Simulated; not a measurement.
Working through a single point in a Gaussian basis of CH4BClN2, SMILES N=CNBCl

Computed with the program's Python interface.

The cells in order, each with its output:

**Cell 1**
```python
from pathlib import Path
import json

import dft as az
from ase import Atoms
```

**Cell 2**
```python
BASIS_SET = 'def2-SVP'
FUNCTIONAL = 'REVPBE0'

atoms = Atoms(['N', 'C', 'N', 'B', 'Cl', 'H', 'H', 'H', 'H'], positions=[
    (-0.192, -0.4031, 1.5855),
    (0.63, 0.2358, 0.8299),
    (0.4352, 0.3456, -0.6034),
    (-0.6345, -0.1948, -1.4068),
    (-2.1255, -1.1198, -0.6568),
    (-0.1048, -0.4104, 2.6053),
    (1.5413, 0.6733, 1.2937),
    (1.2524, 0.8569, -1.1327),
    (-0.7137, -0.0298, -2.5317),
])
molecule = az.Crystal.molecule_from_ase(atoms)

job = molecule.calculation()
job = job.basis(gaussian=BASIS_SET)
job = job.functional(FUNCTIONAL)
job = job.orbitals()
print(job.to_yaml())
out = job.run(threads=1, runs_dir='ch4bcln2_runs')
report = out.report

report['n_occupied'], report['n_virtual']
```
Output:
```text
crystal:
  periodic: [false, false, false]
  atoms:
    - { symbol: "N", position_ang: [-0.192, -0.4031, 1.5855] }
    - { symbol: C, position_ang: [0.63, 0.2358, 0.8299] }
    - { symbol: "N", position_ang: [0.4352, 0.3456, -0.6034] }
    - { symbol: B, position_ang: [-0.6345, -0.1948, -1.4068] }
    - { symbol: Cl, position_ang: [-2.1255, -1.1198, -0.6568] }
    - { symbol: H, position_ang: [-0.1048, -0.4104, 2.6053] }
    - { symbol: H, position_ang: [1.5413, 0.6733, 1.2937] }
    - { symbol: H, position_ang: [1.2524, 0.8569, -1.1327] }
    - { symbol: H, position_ang: [-0.7137, -0.0298, -2.5317] }
basis:
  gaussian:
    orbitals: def2-SVP
hamiltonian:
  xc: revpbe0
output:
  orbitals: {}
([23, 23], [71, 71])
```

**Cell 3**
```python
report['mean_field']['state']['spin_squared']
```
Output:
```text
9.592326932761353e-14
```

**Cell 4**
```python
report['reference_energy_ev']
```
Output:
```text
-17270.48078986858
```

**Cell 5**
```python
for key in ('converged', 'free_energy_ev', 'reference_energy_ev', 'n_frozen', 'n_occupied', 'n_virtual'):
    print(f'{key:22s} {report[key]}')
```
Output:
```text
converged              True
free_energy_ev         -17270.48078986858
reference_energy_ev    -17270.48078986858
n_frozen               0
n_occupied             [23, 23]
n_virtual              [71, 71]
```

**Cell 6**
```python
lines = Path(report['orbitals_path']).read_text().splitlines()
field_of = lambda key: [line.split('=')[1].strip() for line in lines if line.startswith(key)]
orbitals = [(27.211386 * float(e), s, float(n)) for e, s, n in zip(field_of('Ene='), field_of('Spin='), field_of('Occup='))]
homo = max(e for e, _, n in orbitals if n > 0.5)
lumo = min(e for e, _, n in orbitals if n < 0.5)
print(f'HOMO {homo:.3f} eV, LUMO {lumo:.3f} eV, gap {lumo - homo:.3f} eV')
with open('ch4bcln2.json', 'w') as handle:
    json.dump({k: report[k] for k in ('free_energy_ev', 'reference_energy_ev', 'n_occupied', 'n_virtual')}, handle, indent=1)
```
Output:
```text
HOMO -6.855 eV, LUMO -0.881 eV, gap 5.975 eV
```

`ch4bcln2.json`, as written:
```json
{
 "free_energy_ev": -17270.48078986858,
 "reference_energy_ev": -17270.48078986858,
 "n_occupied": [
  23,
  23
 ],
 "n_virtual": [
  71,
  71
 ]
}
```

Caveats:
- Total energies depend on the basis set; only differences at equal settings carry meaning.
- The geometry is a force-field or estimated start, not a minimum of this method, and the basis set is short of its limit.
- Levels such as HOMO and LUMO are orbital energies: with these approximate functionals they aren't the ionisation energy and electron affinity, and their gap isn't the fundamental gap.
- The whole script took 3.2 s on 1 thread of Arm Neoverse V1, with other jobs on the host, peak memory 0.27 GiB.
